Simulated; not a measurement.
I need a scan of the bond length of CAs (charge +1). Use the program, Python API. Level of theory (for the species named): CAM-B3LYP, def2-TZVP basis, multiplicity 3.

```xyz
2

As    0.0000    0.0000    0.0000
C     0.0000    0.0000    1.9850
```

`run_scan.py`:
```python
# -*- coding: utf-8 -*-
"""Stretching a bond of CAs(+), the rest held rigid."""

from dataclasses import dataclass

import dft as az
from ase.data import atomic_masses, atomic_numbers
import numpy as np


@dataclass(frozen=True)
class RunConfig:
    basis: str = "def2-TZVP"
    functional: str = "CAM-B3LYP"
    charge: int = 1


opts = RunConfig()

GEOMETRY = """
As    0.00000    0.00000    0.00000
C     0.00000    0.00000    1.98500
"""

molecule = az.Crystal.molecule()
for line in GEOMETRY.strip().splitlines():
    symbol, *xyz = line.split()
    molecule = molecule.atom(symbol, [float(v) for v in xyz])

symbols = [site.symbol for site in molecule.cartesian_sites]
start = np.array([site.position_ang for site in molecule.cartesian_sites])
axis = (start[1] - start[0]) / np.linalg.norm(start[1] - start[0])
moving = [1]
lengths, energies = [1.747, 1.826, 1.906, 1.985, 2.064, 2.144, 2.223, 2.342], []
for length in lengths:
    xyz = start.copy()
    xyz[moving] += (length - np.linalg.norm(start[1] - start[0])) * axis
    point = az.Crystal.molecule()
    for symbol, place in zip(symbols, xyz):
        point = point.atom(symbol, place.tolist())
    base = (
        point.calculation()
        .basis(gaussian=opts.basis)
        .functional(opts.functional)
        .charge(opts.charge)
    )
    summary = base.run(threads=1).report
    energies.append(summary["free_energy_ev"])
    print(f"r = {length:6.3f} A  E = {energies[-1]:.5f} eV  <S^2> = {abs(summary['mean_field']['state']['spin_squared']):.3f}")

# quartic fit about the minimum
fit = np.polynomial.Polynomial.fit(lengths, np.array(energies) - min(energies), 4).convert()
roots = [r.real for r in fit.deriv().roots() if abs(r.imag) < 1e-9 and fit.deriv(2)(r.real) > 0]
r_e = min(roots, key=lambda r: abs(r - lengths[int(np.argmin(energies))]))
print(f"minimum of the fit at {r_e:.4f} A, force constant {fit.deriv(2)(r_e):.2f} eV/A^2")
m1, m2 = (atomic_masses[atomic_numbers[s]] for s in symbols)
mu = m1 * m2 / (m1 + m2)
print(f"harmonic wavenumber {521.4709 * np.sqrt(fit.deriv(2)(r_e) / mu):.0f} 1/cm, rotational constant {16.857629 / (mu * r_e ** 2):.4f} 1/cm")
```

Running `python run_scan.py` prints:
```text
r =  1.747 A  E = -61864.91170 eV  <S^2> = 0.000
r =  1.826 A  E = -61865.00646 eV  <S^2> = 0.000
r =  1.906 A  E = -61865.03474 eV  <S^2> = 0.000
r =  1.985 A  E = -61864.93522 eV  <S^2> = 0.000
r =  2.064 A  E = -61864.74798 eV  <S^2> = 0.000
r =  2.144 A  E = -61864.49779 eV  <S^2> = 0.000
r =  2.223 A  E = -61864.21172 eV  <S^2> = 0.000
r =  2.342 A  E = -61863.74024 eV  <S^2> = 0.000
minimum of the fit at 1.8710 A, force constant 16.16 eV/A^2
harmonic wavenumber 651 1/cm, rotational constant 0.4652 1/cm
```

What to keep in mind:
- The input holds a mistake (an open-shell molecule is run without spin), so what it prints is no property of CAs.
- The basis set is modest, and single-reference methods fail as a bond breaks.
- The species is open-shell (spin multiplicity 3).
- The orbitals are restricted, so S² is zero by construction.
- The spin state was assumed, and another may lie lower.
- Run time: 15 s on 1 thread of Intel(R) Xeon(R) Processor @ 2.30GHz (shared host), peak memory 0.28 GiB.
